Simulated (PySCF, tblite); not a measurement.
# C6H12BrNSi: geometry, infrared bands and NMR shifts

Wanted: the infrared bands and NMR shifts of C6H12BrNSi (`C=C(C)[Si@H](NC)C(=C)Br`), by calculation.

Programs: tblite 0.8.0 and PySCF 2.14.0, with density-fitted response routines of our own. Each step states its level of theory. These are calculated values for one molecule in the gas phase, unless marked as measured. Atoms count from 0, in the outputs and in this text.

**1. The molecule as given**

21 atoms, charge 0, multiplicity 1; geometry from: force field or distance geometry start.

Bonds of the start (Å): C0–C1 1.32, C1–C2 1.49, C1–Si3 1.83, Si3–N4 1.80, N4–C5 1.47, Si3–C6 1.82, C6–C7 1.34, C6–Br8 1.90, C0–H9 1.10, C0–H10 1.06, C2–H11 1.13, C2–H12 1.10, C2–H13 1.10, Si3–H14 1.47, N4–H15 1.06, C5–H16 1.10, C5–H17 1.11, C5–H18 1.12, C7–H19 1.08, C7–H20 1.10.

**2. Optimising the geometry with GFN2-xTB**

Job settings and geometry (Å):

```
{"job": {"kind": "relax", "xc": "GFN2-xTB", "basis": "xTB"}, "charge": 0, "multiplicity": 1}
C     -2.335600     0.970300     0.260000
C     -1.562300     0.267600    -0.551600
C     -2.068200    -0.146800    -1.887500
Si     0.138300    -0.253200    -0.119100
N      0.340000    -0.766100     1.594600
C      1.608400    -1.504700     1.586900
C      1.419600     0.958700    -0.565200
C      2.052200     1.626600     0.406900
Br     1.924000     1.331700    -2.355000
H     -3.342300     1.218000    -0.118100
H     -2.084300     1.313300     1.234700
H     -2.131400    -1.269600    -1.847800
H     -1.298700     0.101700    -2.628000
H     -3.033100     0.316600    -2.126900
H      0.411700    -1.461300    -0.909600
H     -0.397900    -1.509200     1.784600
H      1.969200    -1.732700     2.597300
H      1.450400    -2.399800     0.945500
H      2.316700    -0.853600     1.007900
H      2.823400     2.362700     0.225500
H      1.791200     1.446800     1.464700
```

On the command line:

```sh
$ OMP_NUM_THREADS=1 python probes_run.py task.json out
```

One launch serves the whole session: the jobs run in the order shown.

Log:

```text
step      E/eV     max force
  0    -751.30808    2.537
  1    -751.57130    1.570
  2    -751.66563    0.813
  3    -751.73716    0.953
  4    -751.83411    0.675
  5    -751.89008    0.749
  6    -751.93956    0.558
  7    -751.97722    0.442
  8    -752.01233    0.539
  9    -752.04018    0.367
 10    -752.05954    0.359
 11    -752.07329    0.244
 12    -752.08395    0.236
 13    -752.09402    0.219
 14    -752.10413    0.300
 15    -752.11408    0.262
 16    -752.12142    0.183
 17    -752.12561    0.169
 18    -752.12892    0.155
 19    -752.13352    0.167
 20    -752.13889    0.193
 21    -752.14279    0.133
 22    -752.14587    0.138
 23    -752.14887    0.128
 24    -752.15306    0.176
 25    -752.15852    0.218
 26    -752.16439    0.222
 27    -752.16957    0.171
 28    -752.17459    0.160
 29    -752.18002    0.203
 30    -752.18528    0.192
 31    -752.18974    0.136
 32    -752.19333    0.113
 33    -752.19648    0.160
 34    -752.19951    0.173
 35    -752.20257    0.133
 36    -752.20596    0.130
 37    -752.20968    0.167
 38    -752.21306    0.152
 39    -752.21571    0.132
 40    -752.21777    0.084
 41    -752.21936    0.106
 42    -752.22065    0.109
 43    -752.22177    0.085
 44    -752.22281    0.065
 45    -752.22385    0.060
 46    -752.22472    0.065
 47    -752.22507    0.036
 48    -752.22533    0.032
 49    -752.22554    0.034
 50    -752.22575    0.037
 51    -752.22588    0.021
 52    -752.22595    0.021
 53    -752.22601    0.018
 54    -752.22607    0.024
 55    -752.22613    0.018
 56    -752.22617    0.014
 57    -752.22621    0.016
 58    -752.22627    0.026
 59    -752.22635    0.030
 60    -752.22643    0.024
 61    -752.22649    0.017
 62    -752.22654    0.017
 63    -752.22661    0.032
 64    -752.22673    0.042
 65    -752.22687    0.037
 66    -752.22700    0.026
 67    -752.22710    0.025
 68    -752.22721    0.032
 69    -752.22738    0.048
 70    -752.22760    0.049
 71    -752.22779    0.030
 72    -752.22794    0.030
 73    -752.22806    0.027
 74    -752.22820    0.037
 75    -752.22835    0.034
 76    -752.22844    0.024
 77    -752.22851    0.018
 78    -752.22856    0.026
 79    -752.22863    0.029
 80    -752.22869    0.020
 81    -752.22875    0.019
 82    -752.22881    0.017
 83    -752.22888    0.022
 84    -752.22896    0.022
 85    -752.22902    0.016
 86    -752.22906    0.014
 87    -752.22910    0.019
 88    -752.22917    0.030
 89    -752.22929    0.040
 90    -752.22943    0.040
 91    -752.22957    0.025
 92    -752.22968    0.032
 93    -752.22979    0.029
 94    -752.22991    0.034
 95    -752.23005    0.038
 96    -752.23017    0.027
 97    -752.23026    0.018
 98    -752.23033    0.020
 99    -752.23041    0.022
100    -752.23052    0.029
101    -752.23064    0.032
102    -752.23077    0.032
103    -752.23091    0.027
104    -752.23110    0.036
105    -752.23139    0.045
106    -752.23170    0.067
107    -752.23196    0.044
108    -752.23226    0.040
109    -752.23245    0.032
110    -752.23261    0.046
111    -752.23287    0.030
112    -752.23310    0.033
113    -752.23321    0.032
114    -752.23330    0.027
115    -752.23340    0.027
116    -752.23355    0.027
117    -752.23372    0.030
118    -752.23387    0.035
119    -752.23402    0.040
120    -752.23418    0.040
121    -752.23435    0.034
122    -752.23453    0.028
123    -752.23469    0.019
124    -752.23478    0.020
125    -752.23490    0.021
126    -752.23502    0.021
127    -752.23512    0.019
128    -752.23519    0.022
129    -752.23526    0.018
130    -752.23531    0.015
131    -752.23535    0.014
132    -752.23539    0.019
133    -752.23543    0.018
134    -752.23547    0.012
135    -752.23549    0.008
```

Along the way: (not every step is listed)

```
step  energy from step 0 (eV)  largest force (eV/Å)
   0                   0.0000                2.5370
   1                  -0.2632                1.5704
   2                  -0.3575                0.8132
   3                  -0.4291                0.9534
   4                  -0.5260                0.6755
   5                  -0.5820                0.7491
   6                  -0.6315                0.5582
   7                  -0.6691                0.4421
   8                  -0.7043                0.5389
  20                  -0.8308                0.1933
  32                  -0.8852                0.1131
  44                  -0.9147                0.0655
  56                  -0.9181                0.0145
  68                  -0.9191                0.0322
  80                  -0.9206                0.0204
  92                  -0.9216                0.0318
 104                  -0.9230                0.0356
 116                  -0.9255                0.0272
 128                  -0.9271                0.0224
 130                  -0.9272                0.0150
 131                  -0.9273                0.0136
 132                  -0.9273                0.0188
 133                  -0.9273                0.0182
 134                  -0.9274                0.0117
 135                  -0.9274                0.0081
```

Close pairs (by a distance rule), those that changed most:

```csv
bond,before (Å),after (Å),change (Å)
Si3–N4,1.800,1.717,-0.083
Si3–C6,1.819,1.900,+0.081
C1–Si3,1.830,1.888,+0.058
N4–H15,1.064,1.008,-0.056
C2–H11,1.125,1.089,-0.036
C5–H18,1.123,1.087,-0.036
C6–Br8,1.897,1.924,+0.028
C7–H20,1.104,1.077,-0.027
```

The next job starts from the end point, and lists it.

**3. Harmonic vibrations with GFN2-xTB**

Job settings and geometry (Å):

```
{"job": {"kind": "ir", "xc": "GFN2-xTB", "basis": "xTB"}, "charge": 0, "multiplicity": 1}
C     -2.295000     0.631510     0.398739
C     -1.560773     0.146115    -0.592873
C     -2.076188     0.107546    -1.997456
Si     0.196946    -0.493914    -0.336813
N      0.369616    -0.928401     1.315582
C      1.577461    -1.495915     1.867821
C      1.422840     0.922320    -0.655762
C      2.073837     1.657668     0.226397
Br     1.645215     1.317670    -2.525967
H     -3.293839     1.010938     0.238820
H     -1.930962     0.673707     1.411409
H     -2.080712    -0.916185    -2.368524
H     -1.427825     0.688086    -2.651798
H     -3.085946     0.508405    -2.059772
H      0.517420    -1.537764    -1.327761
H     -0.450369    -1.284072     1.782043
H      1.661045    -1.243088     2.926841
H      1.607436    -2.585904     1.771200
H      2.434227    -1.084045     1.340705
H      2.734808     2.467773    -0.040194
H      1.951842     1.454495     1.276893
```

Log:

```text
mode    cm-1     km/mol
  1      22.4      0.67
  2      43.6      0.70
  3      78.1      0.12
  4      96.0      0.49
  5     105.9      0.13
  6     132.0      0.95
  7     153.4      0.43
  8     164.2      2.51
  9     185.5      3.94
 10     273.7      6.41
 11     290.8      0.94
 12     314.3      3.26
 13     330.5      1.16
 14     387.9      8.32
 15     423.9     22.93
 16     476.3     11.82
 17     526.9     87.50
 18     633.6     28.86
 19     669.1     26.56
 20     682.3     33.92
 21     687.3     73.88
 22     699.5     83.56
 23     747.3    111.03
 24     830.8    149.37
 25     904.0     27.76
 26     910.1     34.69
 27     965.6      8.42
 28    1018.0     21.69
 29    1040.2      1.27
 30    1060.7     26.85
 31    1065.7     22.31
 32    1108.4      2.32
 33    1160.6     81.17
 34    1224.9      3.43
 35    1362.7     65.93
 36    1386.0      6.96
 37    1401.3      5.53
 38    1419.7      0.77
 39    1422.5      0.54
 40    1481.3      4.29
 41    1487.8      3.96
 42    1492.7      1.49
 43    1503.8      2.48
 44    1655.1     34.26
 45    1686.3      7.51
 46    2173.8    259.14
 47    2921.8     60.58
 48    2971.5     54.40
 49    3006.9     23.05
 50    3020.8     28.59
 51    3024.9     28.14
 52    3038.2     28.01
 53    3065.6     51.34
 54    3082.1     10.65
 55    3111.1     31.10
 56    3118.7     16.13
 57    3454.6      2.99
```

Which atoms move in the most intense modes:

```csv
cm⁻¹,km/mol,atoms
527,87.5,"H15 71 %, N4 15 %"
687,73.9,"H14 42 %, H20 12 %"
700,83.6,"H14 45 %, C6 18 %, H20 11 %"
747,111.0,"Si3 29 %, C6 28 %, H19 10 %"
831,149.4,"Si3 39 %, N4 27 %, C5 12 %"
1161,81.2,"N4 42 %, C5 34 %, H15 17 %"
1363,65.9,"H15 50 %, N4 25 %"
2174,259.1,H14 97 %
```

**4. NMR shieldings: PBE0/pcSseg-1**

Settings changed since step 3:

```diff
@@ -1,2 +1,2 @@
-{"job": {"kind": "ir", "xc": "GFN2-xTB", "basis": "xTB"}, "charge": 0, "multiplicity": 1}
+{"job": {"kind": "nmr", "xc": "PBE0", "basis": "pcSseg-1"}, "charge": 0, "multiplicity": 1}
 C     -2.295000     0.631510     0.398739
```

Method: GIAO PBE0/pcSseg-1 NMR shielding, non-relativistic, gas phase.

Log:

```text
coarse grid: 79608 points
cycle   1  E = -3153.0775519558  dE = -3.054e-01  |g| = 8.457e-01  |ddm| = 4.237e+00
cycle   2  E = -3153.0534317788  dE =  2.412e-02  |g| = 7.057e-01  |ddm| = 1.025e+00
cycle   3  E = -3153.1381034623  dE = -8.467e-02  |g| = 2.215e-01  |ddm| = 8.016e-01
cycle   4  E = -3153.1488822707  dE = -1.078e-02  |g| = 6.587e-02  |ddm| = 2.545e-01
cycle   5  E = -3153.1498383199  dE = -9.560e-04  |g| = 1.958e-02  |ddm| = 6.564e-02
cycle   6  E = -3153.1499283635  dE = -9.004e-05  |g| = 5.943e-03  |ddm| = 2.104e-02
cycle   7  E = -3153.1499369449  dE = -8.581e-06  |g| = 9.610e-04  |ddm| = 5.835e-03
final grid: 167704 points
cycle   8  E = -3153.1499792343  dE =  8.450e-08  |g| = 1.212e-03  |ddm| = 3.054e-03
cycle   9  E = -3153.1499786702  dE =  5.641e-07  |g| = 1.894e-03  |ddm| = 2.958e-03
cycle  10  E = -3153.1499796175  dE = -9.473e-07  |g| = 2.694e-04  |ddm| = 1.791e-03
cycle  11  E = -3153.1499796359  dE = -1.840e-08  |g| = 3.480e-05  |ddm| = 2.482e-04
cycle  12  E = -3153.1499796361  dE = -2.192e-10  |g| = 1.133e-05  |ddm| = 3.457e-05
converged SCF energy = -3153.1499796361

GIAO shielding tensors (ppm)
atom      isotropic    diamagn.    paramagn.     s11        s22        s33       span
  0 C       54.577     254.952    -200.375    -62.027     72.871    152.886    214.913
  1 C       34.401     265.501    -231.100    -79.994      9.360    173.837    253.831
  2 C      158.148     245.535     -87.387    144.006    146.732    183.705     39.699
  3 Si     380.416     884.226    -503.810    347.261    377.873    416.115     68.854
  4 N      246.488     326.001     -79.513    215.629    244.316    279.518     63.889
  5 C      155.818     241.774     -85.956    132.150    148.109    187.196     55.046
  6 C       32.174     262.658    -230.484    -76.067     52.168    120.421    196.488
  7 C       49.505     253.816    -204.311    -70.423     67.200    151.739    222.162
  8 Br    2031.199    3122.826   -1091.628   1446.015   1807.846   2839.734   1393.719
  9 H       25.642      31.335      -5.693     22.609     24.953     29.363      6.754
 10 H       26.070      34.865      -8.795     23.078     24.133     31.000      7.922
 11 H       29.634      28.659       0.976     26.093     28.053     34.757      8.664
 12 H       29.130      28.970       0.161     23.257     29.985     34.150     10.893
 13 H       29.799      28.889       0.910     26.110     28.044     35.242      9.132
 14 H       26.697      31.120      -4.424     23.243     26.622     30.225      6.982
 15 H       31.582      35.941      -4.360     21.588     31.384     41.773     20.184
 16 H       28.803      27.885       0.918     23.674     26.355     36.379     12.705
 17 H       28.783      27.319       1.464     23.327     26.451     36.570     13.242
 18 H       28.994      29.600      -0.606     24.124     29.295     33.562      9.439
 19 H       25.086      30.005      -4.919     21.440     22.919     30.898      9.458
 20 H       25.278      33.644      -8.366     22.284     23.496     30.055      7.771
```

It took 70 s on 1 thread of Arm Neoverse V1, shared host; peak memory 1.1 GiB.

Shifts follow as δ = σ(reference) − σ, with reference shieldings (ppm) from runs at the same level and on the same kind of geometry: 1H TMS 31.72, 13C TMS 186.9, 29Si TMS 349.2, 15N NH3 267.7, 79Br HBr 2622. The references are single molecules in the gas phase, so shifts against H2O, NH3, PH3, H3PO4 or CFCl3 are not on the usual liquid scales and can be off by tens of ppm. Atoms listed in one row are averaged.

| atoms | environment | σ (ppm) | δ (ppm) | δ scaled to CDCl3 |
| --- | --- | --- | --- | --- |
| C6 | fully substituted alkene carbon | 32.2 | 154.8 | 134.3 |
| C1 | fully substituted alkene carbon | 34.4 | 152.5 | 146.9 |
| C7 | terminal =CH2 carbon | 49.5 | 137.4 | 132.2 |
| C0 | terminal =CH2 carbon | 54.6 | 132.3 | 127.3 |
| C5 | methyl carbon bonded to N | 155.8 | 31.1 | 28.4 |
| C2 | allylic methyl carbon | 158.1 | 28.8 | 26.2 |
| H19 | hydrogen on a terminal =CH2 carbon | 25.09 | 6.63 | 6.36 |
| H20 | hydrogen on a terminal =CH2 carbon | 25.28 | 6.44 | 6.18 |
| H9 | hydrogen on a terminal =CH2 carbon | 25.64 | 6.08 | 5.83 |
| H10 | hydrogen on a terminal =CH2 carbon | 26.07 | 5.65 | 5.43 |
| H14 | hydrogen on a silicon bonded to 2 C, N | 26.70 | 5.02 | – |
| H16, H17, H18 | hydrogen on a methyl carbon bonded to N | 28.86 | 2.86 | 2.80 |
| H11, H12, H13 | hydrogen on an allylic methyl carbon | 29.52 | 2.20 | 2.18 |
| H15 | hydrogen on a nitrogen bonded to C, Si | 31.58 | 0.14 | – |
| Si3 | silicon bonded to 2 C, N, H | 380.4 | -31.3 | – |
| N4 | nitrogen bonded to C, Si, H | 246.5 | 21.2 | – |
| Br8 | bromine bonded to C | 2031 | 591 | – |

The scaled column applies a straight-line fit of computed shieldings to shifts measured in CDCl3, with any fitted terms for Cl, Br or S neighbours (root-mean-square error 0.16 ppm for H, 1.9 ppm for C).

Charges from the same density, by scheme (e):

```
atoms  Mulliken    IAO  Hirshfeld  ESP fit
   C0     -0.09  -0.30      -0.10    -0.43
   C1     -0.63  -0.25      -0.08     0.04
   C2     -0.18  -0.42      -0.12    -0.39
  Si3      1.13   1.02       0.37     0.48
   N4     -0.71  -0.67      -0.24    -0.52
   C5     -0.10  -0.30      -0.07    -0.15
   C6     -0.51  -0.32      -0.09    -0.19
   C7     -0.06  -0.30      -0.10    -0.22
  Br8     -0.13  -0.03      -0.03    -0.07
```

Mayer bond orders: C0–C1 1.98, C1–C2 1.05, C1–Si3 0.83, Si3–N4 0.98, N4–C5 0.96, Si3–C6 0.70, C6–C7 1.95, C6–Br8 1.02.

**5. Summary of results**

| quantity | value |
| --- | --- |
| strongest single infrared mode (GFN2-xTB) | 2174 cm⁻¹, 259 km/mol |
| zero-point energy (GFN2-xTB) | 102.5 kcal/mol |
| 13C shifts against TMS (PBE0/pcSseg-1) | 154.8, 152.5, 137.4, 132.3, 31.1, 28.8 ppm |
| 1H shifts against TMS (PBE0/pcSseg-1, means over atoms taken as alike) | 6.63, 6.44, 6.08, 5.65, 5.02, 2.86, 2.20, 0.14 ppm |
| 29Si shifts against TMS (PBE0/pcSseg-1) | -31.3 ppm |
| 15N shifts against NH3 (PBE0/pcSseg-1) | 21.2 ppm |
| 79Br shifts against HBr (PBE0/pcSseg-1) | 591 ppm |

**Reading.** Over 135 steps the energy fell by 0.927 eV; of the close pairs, Si3–N4 changed most, 1.800 to 1.717 Å. All 57 modes are real, so the xTB geometry is a minimum. The strongest single mode, at 2174 cm⁻¹, moves mainly H14. GFN2-xTB is a fitted tight-binding method: band positions and strengths are rough. Its intensities can rank the bands wrongly. C6 stands next to heavy halogen, whose spin-orbit shielding this run leaves out, so the computed shift lies too far downfield, most of all for carbon beside Br or I. At PBE0/pcSseg-1: The widest tensor belongs to Br8: span 1394 ppm, with a paramagnetic part of -1092 ppm. Spin-orbit coupling is left out, which matters for shieldings and couplings at and beside the heavy atoms.
